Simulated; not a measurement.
The system is ZrB.

```xyz
2
Lattice="1.9614 -1.9857 0.0000 1.9614 1.9857 0.0000 0.0000 0.0000 4.0139" Properties=species:S:1:pos:R:3 pbc="T T T"
Zr    0.0000    0.0000    2.0070
B     1.9614    0.0000    2.0070
```

The cell was built by a generator and needn't be a form met in nature.

| Item | Value |
| --- | --- |
| Program | unnamed code |
| Task | relaxation of cell and atoms |
| Functional | LDA |
| Potentials or basis | built-in PAW |
| Cutoff | 420 eV (not typed: the program's choice for these potentials) |
| k mesh | 10 × 10 × 7 |
| Occupations | fermi-dirac, width 0.05 eV |
| Spin | no spin polarisation |

At the start: volume 15.63 Å³/atom.

Task: Where does the relaxation end?

Result: It ends after 16 steps and the volume is 16.16 Å³/atom (+3.4 %); space group P4/mmm (No. 123, to 0.05 Å).

Step by step:
```
step  energy change (eV)  largest force (eV/Å)  volume (Å³)
   1              0.0000                0.0000        31.27
   2             -1.5623                0.0000        34.34
   3             -2.4498                0.0000        37.37
   4             -2.8731                0.0000        39.22
   5             -3.0157                0.0000        38.66
   6             -3.1591                0.0000        37.45
   7             -3.3220                0.0000        36.28
   8             -3.4615                0.0000        34.42
   9             -3.5178                0.0000        32.27
  10             -3.5191                0.0000        31.88
  11             -3.5216                0.0000        32.15
  12             -3.5217                0.0000        32.15
  13             -3.5550                0.0000        32.15
  14             -3.5556                0.0000        32.31
  15             -3.5556                0.0000        32.33
  16             -3.5557                0.0000        32.33
```

Final structure:
```
CELL_PARAMETERS angstrom
2.37132 -2.37133 0.00000
2.37132 2.37133 0.00000
0.00000 0.00000 2.87451
ATOMIC_POSITIONS crystal
Zr 0.00000 0.00000 0.50000
B 0.50000 0.50000 0.50000
```

Caveat: the plane-wave basis is chosen anew once the cell has moved, so the energies of steps on either side of that aren't comparable; the PAW data sets come from PBE, with cores solved anew for the run's functional, which leaves a small shift of forces and pressure.

The LDA cell relaxation behind this (2 atoms in its input) took 42 s of wall time on 2 threads of Arm Neoverse N1, with a peak memory of 0.34 GiB. Launch command: `dft run input.yaml --threads 2 --pin off --max-ram 5632MiB --backend cpu --events-out ev --progress --plain --runs-dir out`. The host was shared with other jobs. The program was a development build.
